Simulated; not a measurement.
# LaP (zincblende): response to moved atoms and strain, part 2 of 2

How does LaP (zincblende) push back when it is distorted? Each run changes the relaxed cell in one way. The cell was built by placing the elements on the sites of a structure type; the runs don't test whether it is the stable form.

DFT PBE, scalar-relativistic, plane waves, PAW.

## 5. Strain e2 = -0.01, atoms carried along

Input file input.yaml:

```yaml
crystal:
  lattice:
    - [0.0, 3.2806411271, 3.3137789163]
    - [3.3137789163, 0.0, 3.3137789163]
    - [3.3137789163, 3.2806411271, 0.0]
  atoms:
    - { symbol: La, position: [0.0, 0.0, 0.0] }
    - { symbol: P, position: [0.25, 0.25, 0.25] }
basis:
  ecutwfc: 420
  ecutrho_ratio: 4
kpoints:
  mp_grid: { grid: [10, 10, 10] }
hamiltonian:
  xc: pbe
scf:
  occupations: { method: gaussian, width: 0.05 }
output:
  forces: true
  stress: true
  eigenvalues: true
```

On the command line:

```
$ dft run input.yaml --threads 2 --pin off --max-ram 2662MiB --backend cpu --events-out ev --progress --plain --runs-dir out
```

The log of the run:

```text
Warning: RAYON_NUM_THREADS=2 ignored (pool sized by the plan → 2); use --threads N
Engine: dft, aarch64-unknown-linux-gnu
Pseudopotentials: kind: paw
Pseudopotential: La, paw, valence charge 11, recommended cutoff 420 eV (normal), La.paw
Pseudopotential: P, paw, valence charge 5, recommended cutoff 420 eV (normal), P.paw
Functional definition: PBE
  parameter kappa = 0.804
  parameter beta = 0.06672455060314922
  exchange = pbe_x(kappa = kappa, mu = beta*pi^2/3)
  correlation = pbe_c(beta = beta)
Crystal: 2 atoms, lattice volume = 72.050 Å³
Basis set: ecut = 420 eV, 1411 PW (Γ), exchange–correlation on 64×64×64 points (8 copies of the dense FFT grid, shifted against one another)
Bands: 12, of which v1, the nominal top of the filled ones, is band 8 counted from 1 (7 counted from 0)
Symmetry: 8 space group operations
Space group: I-4m2 (ITA 119), of the structure as read, at distance tolerance 4.2e-5 Å
k-points: 102 of 1000 (time reversal used)
Non-local potential: La, projectors of the file, l = 0: 3, l = 1: 2, l = 2: 2, l = 3: 3
Non-local potential: P, projectors of the file, l = 0: 2, l = 1: 2, l = 2: 2
PAW form: soft (Blöchl's): semilocal exchange-correlation on the pseudo side does not see the compensation charge
PAW one-centre angular grid: La, 590 points (default); XC on 64 Gauss nodes
PAW one-centre angular grid: P, 110 points (default); XC on 64 Gauss nodes
Initial density: superposition of atomic densities (neutral atoms: chi_scale 0, normalization atom), corrected by the library's trained network
Initial wavefunctions: pseudopotential atomic-orbital guess
Functional: x = pbe(κ = 0.804, μ = 0.2195149727645171), c = pbe(β = 0.06672455060314922)
SCF iter   1: F=—  HF=-7008.039218 eV  |F-HF|=—  |Δ(HF+E_count)|=         —  Δρ=2.14e-3  dr2=3.91e-3  ethr=1.77e-3  ⟨swp⟩=5.4  Hψ=6712  notcnv=0
preconditioner: auto → none  [insulator: Δε(μ)=1.492 eV  Ē_g=10.733 eV  σ=0.050 eV  W_gap=1.00  n_scr=14 (ndim 8)  ℏωp=16.4 eV  f_vac=0.000  D(μ)=0.00/eV (n_scr^D=0)  ε∞_Penn≈3.3]
SCF iter   2: F=—  HF=-7008.038566 eV  |F-HF|=—  |Δ(HF+E_count)|=   6.52e-4  Δρ=9.70e-4  dr2=9.94e-4  ethr=2.44e-5  ⟨swp⟩=2.8  Hψ=3523  notcnv=0
SCF iter   3: F=—  HF=-7008.038616 eV  |F-HF|=—  |Δ(HF+E_count)|=   5.09e-5  Δρ=5.10e-4  dr2=1.51e-4  ethr=6.21e-6  ⟨swp⟩=2.1  Hψ=2106  notcnv=0
SCF iter   4: F=—  HF=-7008.038896 eV  |F-HF|=—  |Δ(HF+E_count)|=   2.79e-4  Δρ=1.39e-4  dr2=1.17e-5  ethr=9.42e-7  ⟨swp⟩=2.7  Hψ=1963  notcnv=0
SCF iter   5: F=—  HF=-7008.038928 eV  |F-HF|=—  |Δ(HF+E_count)|=   3.17e-5  Δρ=3.00e-5  dr2=6.04e-7  ethr=7.31e-8  ⟨swp⟩=2.8  Hψ=2010  notcnv=0
SCF iter   6: F=-7008.038929 eV  HF=-7008.038929 eV  |F-HF|=1.88e-8  |Δ(HF+E_count)|=   1.42e-6  Δρ=5.32e-6  dr2=1.17e-8  ethr=6.25e-10  ⟨swp⟩=8.6  Hψ=6797  notcnv=0
SCF 1 converged in 6 iterations: F = -7008.038929 eV  dr2 = 1.17e-8
SCF converged after 6 iterations
Free energy (F): -7008.038929 eV
Harris-Foulkes:  -7008.038929 eV  (|F-HF|=1.88e-8)
Internal energy: -7008.038929 eV  (E = F + TS)
E sigma→0 (E₀):  -7008.038929 eV
Fermi energy:    6.500708 eV
--- Per-component energies (eV) ---
  E_band       = -86.562056
  E_kinetic    = 261.142743
  E_local      = -575.249084  (includes V_loc(G=0)·N_el)
  E_nonlocal   = 130.110065
  E_hartree    = 188.256527
  E_xc         = -200.389988
  E_vxc        = -207.567370  (∫ρ·V_xc dr)
  E_paw        = -5986.118657  (= ΣΔE_a)
  E_vpaw       = -71.510872  (= ΣTr[D̂ρ^β])
  E_aug_tail   = 0.000003  (compensation charges beyond the density's cutoff)
  E_ewald      = -825.790537
  E_smearing   = -0.000000  (= −TS)
  E_closure    = 0.000000  (closes the sum)
  Σ components = -7008.038929   (vs F -7008.038929, Δ=0.00e0)
--- Forces (eV/Å), atoms counted from 1 ---
  atom   1  La    -0.00000000     0.00000000     0.00000000
  atom   2  P      0.00000000     0.00000000     0.00000000
  max |Σ_I F_I| component: 6.51e-17 eV/Å
--- Stress (GPa, compression-positive) ---
        0.400527      -0.000000       0.000000
        0.000000       0.428191       0.000000
        0.000000       0.000000       0.400527
  P = ⅓ Tr σ = 0.4097 GPa (4.097 kbar)
--- Band table (eV; the first three rows and the last of 102) ---
  k-point 0: bands = ["-26.0774", "-9.7384", "-9.7380", "-9.7380", "-2.6686", "4.4845", "4.4845", "4.4969", "7.4903", "8.5524", "8.5524", "8.5611"]
  k-point 1: bands = ["-26.0759", "-9.7707", "-9.7418", "-9.7418", "-2.6072", "4.4166", "4.5281", "4.5378", "7.6695", "8.4835", "8.5050", "8.5465"]
  k-point 2: bands = ["-26.0721", "-9.8537", "-9.7519", "-9.7511", "-2.4528", "4.3231", "4.6374", "4.6506", "7.9872", "8.3637", "8.3929", "8.5256"]
  k-point 101: bands = ["-26.0563", "-10.0698", "-9.8359", "-9.8359", "-1.9056", "3.8218", "5.7221", "5.7221", "7.3813", "8.3075", "8.4702", "8.5731"]
```

Wall time 3.8 s (2 threads of Arm Neoverse V2, shared host); peak memory 0.41 GiB.

Read off: volume 36.025 Å³/atom, pressure 0.41 GPa, gap on the mesh 1.50 eV.

## 6. All atoms moved at random (σ = 0.15 Å), cell strained at random (1 %)

Input file input.yaml:

```yaml
crystal:
  lattice:
    - [-0.0347247131, 3.3273064748, 3.3404844052]
    - [3.3217992022, -0.0456103215, 3.3513700137]
    - [3.272400698, 3.2887935791, 0.0037881826]
  atoms:
    - { symbol: La, position: [-0.0204658389, 0.0477495917, 0.0312828661] }
    - { symbol: P, position: [0.2704658389, 0.2022504083, 0.2187171339] }
basis:
  ecutwfc: 420
  ecutrho_ratio: 4
kpoints:
  mp_grid: { grid: [10, 10, 10] }
hamiltonian:
  xc: pbe
scf:
  occupations: { method: gaussian, width: 0.05 }
output:
  forces: true
  stress: true
  eigenvalues: true
```

On the command line:

```
$ dft run input.yaml --threads 2 --pin off --max-ram 2662MiB --backend cpu --events-out ev --progress --plain --runs-dir out
```

The log of the run:

```text
Warning: RAYON_NUM_THREADS=2 ignored (pool sized by the plan → 2); use --threads N
[... 9 set-up lines as earlier in the session ...]
Crystal: 2 atoms, lattice volume = 73.824 Å³
Basis set: ecut = 420 eV, 1443 PW (Γ), exchange–correlation on 64×64×64 points (8 copies of the dense FFT grid, shifted against one another)
Bands: 12, of which v1, the nominal top of the filled ones, is band 8 counted from 1 (7 counted from 0)
Symmetry: 1 space group operations
Space group: P1 (ITA 1), of the structure as read, at distance tolerance 4.2e-5 Å
k-points: 504 of 1000 (time reversal used)
[... 8 set-up lines as earlier in the session ...]
SCF iter   1: F=—  HF=-7007.148819 eV  |F-HF|=—  |Δ(HF+E_count)|=         —  Δρ=2.78e-3  dr2=6.25e-3  ethr=1.77e-3  ⟨swp⟩=5.4  Hψ=34620  notcnv=0
preconditioner: auto → none  [insulator: Δε(μ)=1.127 eV  Ē_g=5.209 eV  σ=0.050 eV  W_gap=1.00  n_scr=14 (ndim 8)  ℏωp=12.2 eV  f_vac=0.000  D(μ)=0.00/eV (n_scr^D=0)  ε∞_Penn≈6.5]
SCF iter   2: F=—  HF=-7007.149788 eV  |F-HF|=—  |Δ(HF+E_count)|=   9.69e-4  Δρ=1.24e-3  dr2=1.04e-3  ethr=3.91e-5  ⟨swp⟩=2.5  Hψ=15384  notcnv=0
SCF iter   3: F=—  HF=-7007.150375 eV  |F-HF|=—  |Δ(HF+E_count)|=   5.87e-4  Δρ=6.66e-4  dr2=3.30e-4  ethr=6.52e-6  ⟨swp⟩=2.5  Hψ=11202  notcnv=0
SCF iter   4: F=—  HF=-7007.150669 eV  |F-HF|=—  |Δ(HF+E_count)|=   2.94e-4  Δρ=1.69e-4  dr2=2.35e-5  ethr=2.07e-6  ⟨swp⟩=2.0  Hψ=8250  notcnv=0
SCF iter   5: F=—  HF=-7007.150702 eV  |F-HF|=—  |Δ(HF+E_count)|=   3.33e-5  Δρ=4.29e-5  dr2=1.72e-6  ethr=1.47e-7  ⟨swp⟩=2.6  Hψ=10660  notcnv=0
SCF iter   6: F=—  HF=-7007.150705 eV  |F-HF|=—  |Δ(HF+E_count)|=   2.65e-6  Δρ=1.36e-5  dr2=1.35e-7  ethr=1.08e-8  ⟨swp⟩=2.6  Hψ=10397  notcnv=0
SCF iter   7: F=-7007.150705 eV  HF=-7007.150705 eV  |F-HF|=9.15e-9  |Δ(HF+E_count)|=   1.99e-7  Δρ=3.24e-6  dr2=5.52e-9  ethr=6.25e-10  ⟨swp⟩=7.6  Hψ=32550  notcnv=0
SCF 1 converged in 7 iterations: F = -7007.150705 eV  dr2 = 5.52e-9
SCF converged after 7 iterations
Free energy (F): -7007.150705 eV
Harris-Foulkes:  -7007.150705 eV  (|F-HF|=9.15e-9)
Internal energy: -7007.150705 eV  (E = F + TS)
E sigma→0 (E₀):  -7007.150705 eV
Fermi energy:    6.210797 eV
--- Per-component energies (eV) ---
  E_band       = -89.572229
  E_kinetic    = 263.675027
  E_local      = -603.596199  (includes V_loc(G=0)·N_el)
  E_nonlocal   = 131.270516
  E_hartree    = 199.585300
  E_xc         = -200.812626
  E_vxc        = -208.117694  (∫ρ·V_xc dr)
  E_paw        = -5986.695641  (= ΣΔE_a)
  E_vpaw       = -71.974130  (= ΣTr[D̂ρ^β])
  E_aug_tail   = 0.000003  (compensation charges beyond the density's cutoff)
  E_ewald      = -810.577085
  E_smearing   = -0.000000  (= −TS)
  E_closure    = -0.000000  (closes the sum)
  Σ components = -7007.150705   (vs F -7007.150705, Δ=0.00e0)
--- Forces (eV/Å), atoms counted from 1 ---
  atom   1  La    -2.69127915    -1.88009845    -1.92202957
  atom   2  P      2.69126401     1.88009623     1.92202602
  max |Σ_I F_I| component: 1.51e-5 eV/Å
--- Stress (GPa, compression-positive) ---
        0.516614       4.444883       3.349733
        4.444884       6.573710       9.503379
        3.349733       9.503379       5.873530
  P = ⅓ Tr σ = 4.3213 GPa (43.213 kbar)
--- Band table (eV; the first three rows and the last of 504) ---
  k-point 0: bands = ["-26.1996", "-10.1755", "-9.8962", "-9.8597", "-2.8395", "4.1669", "4.4484", "4.6843", "7.1437", "8.3204", "8.4399", "8.4871"]
  k-point 1: bands = ["-26.1983", "-10.1835", "-9.9049", "-9.8764", "-2.7922", "4.1392", "4.4975", "4.6279", "7.3255", "8.2448", "8.4180", "8.4637"]
  k-point 2: bands = ["-26.1948", "-10.2069", "-9.9497", "-9.8941", "-2.6740", "4.0896", "4.5096", "4.6683", "7.6469", "8.1261", "8.3972", "8.4644"]
  k-point 503: bands = ["-26.1818", "-10.5818", "-9.9300", "-9.9140", "-1.7446", "4.5962", "4.8175", "5.2124", "7.2044", "8.0102", "8.2787", "8.3499"]
```

Wall time 22 s (2 threads of Arm Neoverse V2, shared host); peak memory 0.8 GiB.

This gives: volume 36.912 Å³/atom, pressure 4.32 GPa, gap on the mesh 1.12 eV.

Forces on the atoms, as numbers:

```
atom  x (eV/Å)  y (eV/Å)  z (eV/Å)
 La1    -2.691    -1.880    -1.922
  P2     2.691     1.880     1.922
```

## 7. All atoms moved at random (σ = 0.03 Å), cell strained at random (1 %)

Input file input.yaml:

```yaml
crystal:
  lattice:
    - [0.024268298, 3.3028798406, 3.3096761535]
    - [3.3702796841, -0.0007510964, 3.3346955479]
    - [3.34610773, 3.3037272808, 0.0234208578]
  atoms:
    - { symbol: La, position: [0.0017236657, -0.0007581353, -0.0003256231] }
    - { symbol: P, position: [0.2482763343, 0.2507581353, 0.2503256231] }
basis:
  ecutwfc: 420
  ecutrho_ratio: 4
kpoints:
  mp_grid: { grid: [10, 10, 10] }
hamiltonian:
  xc: pbe
scf:
  occupations: { method: gaussian, width: 0.05 }
output:
  forces: true
  stress: true
  eigenvalues: true
```

On the command line:

```
$ dft run input.yaml --threads 2 --pin off --max-ram 2662MiB --backend cpu --events-out ev --progress --plain --runs-dir out
```

The log of the run:

```text
Warning: RAYON_NUM_THREADS=2 ignored (pool sized by the plan → 2); use --threads N
[... 9 set-up lines as earlier in the session ...]
Crystal: 2 atoms, lattice volume = 73.186 Å³
Basis set: ecut = 420 eV, 1431 PW (Γ), exchange–correlation on 64×64×64 points (8 copies of the dense FFT grid, shifted against one another)
Bands: 12, of which v1, the nominal top of the filled ones, is band 8 counted from 1 (7 counted from 0)
[... 2 set-up lines as earlier in the session ...]
k-points: 504 of 1000 (time reversal used)
[... 8 set-up lines as earlier in the session ...]
SCF iter   1: F=—  HF=-7008.038516 eV  |F-HF|=—  |Δ(HF+E_count)|=         —  Δρ=2.17e-3  dr2=4.25e-3  ethr=1.77e-3  ⟨swp⟩=5.4  Hψ=32769  notcnv=0
preconditioner: auto → none  [insulator: Δε(μ)=1.508 eV  Ē_g=10.707 eV  σ=0.050 eV  W_gap=1.00  n_scr=14 (ndim 8)  ℏωp=16.2 eV  f_vac=0.000  D(μ)=0.00/eV (n_scr^D=0)  ε∞_Penn≈3.3]
SCF iter   2: F=—  HF=-7008.037899 eV  |F-HF|=—  |Δ(HF+E_count)|=   6.17e-4  Δρ=1.01e-3  dr2=1.13e-3  ethr=2.66e-5  ⟨swp⟩=2.9  Hψ=17810  notcnv=0
SCF iter   3: F=—  HF=-7008.037923 eV  |F-HF|=—  |Δ(HF+E_count)|=   2.33e-5  Δρ=5.29e-4  dr2=1.66e-4  ethr=7.09e-6  ⟨swp⟩=2.1  Hψ=10414  notcnv=0
SCF iter   4: F=—  HF=-7008.038225 eV  |F-HF|=—  |Δ(HF+E_count)|=   3.02e-4  Δρ=1.31e-4  dr2=1.09e-5  ethr=1.04e-6  ⟨swp⟩=2.7  Hψ=9705  notcnv=0
SCF iter   5: F=—  HF=-7008.038259 eV  |F-HF|=—  |Δ(HF+E_count)|=   3.44e-5  Δρ=2.77e-5  dr2=5.20e-7  ethr=6.82e-8  ⟨swp⟩=2.8  Hψ=9923  notcnv=0
SCF iter   6: F=-7008.038261 eV  HF=-7008.038261 eV  |F-HF|=2.43e-8  |Δ(HF+E_count)|=   1.14e-6  Δρ=6.42e-6  dr2=1.49e-8  ethr=6.25e-10  ⟨swp⟩=8.6  Hψ=33829  notcnv=0
SCF 1 converged in 6 iterations: F = -7008.038261 eV  dr2 = 1.49e-8
SCF converged after 6 iterations
Free energy (F): -7008.038261 eV
Harris-Foulkes:  -7008.038261 eV  (|F-HF|=2.43e-8)
Internal energy: -7008.038261 eV  (E = F + TS)
E sigma→0 (E₀):  -7008.038261 eV
Fermi energy:    6.352741 eV
--- Per-component energies (eV) ---
  E_band       = -89.065142
  E_kinetic    = 260.572280
  E_local      = -580.889429  (includes V_loc(G=0)·N_el)
  E_nonlocal   = 130.041280
  E_hartree    = 189.992918
  E_xc         = -200.162156
  E_vxc        = -207.263787  (∫ρ·V_xc dr)
  E_paw        = -5986.101752  (= ΣΔE_a)
  E_vpaw       = -71.511124  (= ΣTr[D̂ρ^β])
  E_aug_tail   = 0.000003  (compensation charges beyond the density's cutoff)
  E_ewald      = -821.491405
  E_smearing   = -0.000000  (= −TS)
  E_closure    = -0.000000  (closes the sum)
  Σ components = -7008.038261   (vs F -7008.038261, Δ=0.00e0)
--- Forces (eV/Å), atoms counted from 1 ---
  atom   1  La     0.03237274     0.04931752    -0.03042482
  atom   2  P     -0.03237094    -0.04932097     0.03042300
  max |Σ_I F_I| component: 3.46e-6 eV/Å
--- Stress (GPa, compression-positive) ---
       -0.359809       0.090212      -0.283988
        0.090212      -0.294611      -0.087476
       -0.283988      -0.087476      -0.299925
  P = ⅓ Tr σ = -0.3181 GPa (-3.181 kbar)
--- Band table (eV; the first three rows and the last of 504) ---
  k-point 0: bands = ["-26.2707", "-9.9266", "-9.9256", "-9.9243", "-2.7836", "4.3493", "4.3804", "4.3986", "7.3281", "8.3526", "8.3648", "8.3658"]
  k-point 1: bands = ["-26.2692", "-9.9571", "-9.9291", "-9.9283", "-2.7240", "4.3113", "4.3946", "4.4365", "7.5064", "8.2933", "8.3234", "8.3558"]
  k-point 2: bands = ["-26.2656", "-10.0360", "-9.9386", "-9.9376", "-2.5739", "4.2134", "4.5062", "4.5470", "7.8181", "8.1778", "8.2241", "8.3353"]
  k-point 503: bands = ["-26.2568", "-10.2206", "-9.9618", "-9.9583", "-2.2353", "4.4789", "4.7477", "4.7857", "8.0083", "8.1916", "8.2143", "8.2232"]
```

It took 20 s on 2 threads of Arm Neoverse V2, shared host; peak memory 0.79 GiB.

In short: volume 36.593 Å³/atom, pressure -0.32 GPa, mesh gap 1.51 eV.

Forces on the atoms, as numbers:

```
atom  x (eV/Å)  y (eV/Å)  z (eV/Å)
 La1     0.032     0.049    -0.030
  P2    -0.032    -0.049     0.030
```

## 8. The distortions side by side

This closing draws on all 2 parts.

| change | change of free energy (meV/atom) | largest force (eV/Å) | largest change of stress (GPa) |
| --- | --- | --- | --- |
| atom 1 (La) moved 0.08 Å along x | 7.77 | 0.388 | 1.15 |
| atom 2 (P) moved 0.2 Å along y | 48.52 | 0.969 | 2.95 |
| strain e3 = -0.02, atoms carried along | 1.94 | 0.000 | 0.97 |
| strain e2 = -0.01, atoms carried along | 0.42 | 0.000 | 0.49 |
| all atoms moved at random (σ = 0.15 Å), cell strained at random (1 %) | 444.53 | 3.804 | 9.50 |
| all atoms moved at random (σ = 0.03 Å), cell strained at random (1 %) | 0.75 | 0.066 | 0.30 |

Moving atom 1 by 0.08 Å meets a restoring force of 0.388 eV/Å along the move, a force constant of about 4.9 eV/Å². Moving atom 2 by 0.20 Å meets a restoring force of 0.969 eV/Å along the move, a force constant of about 4.8 eV/Å². The strain e3 = -0.02 changes that stress component by +0.97 GPa (compression positive), a ratio of 49 GPa; that is a secant over a finite strain with the atoms carried along, not the elastic constant. The strain e2 = -0.01 changes that stress component by +0.49 GPa (compression positive), a ratio of 49 GPa; that is a secant over a finite strain with the atoms carried along, not the elastic constant. No change lowers the energy by more than 0.5 meV/atom; other distortions weren't tried.
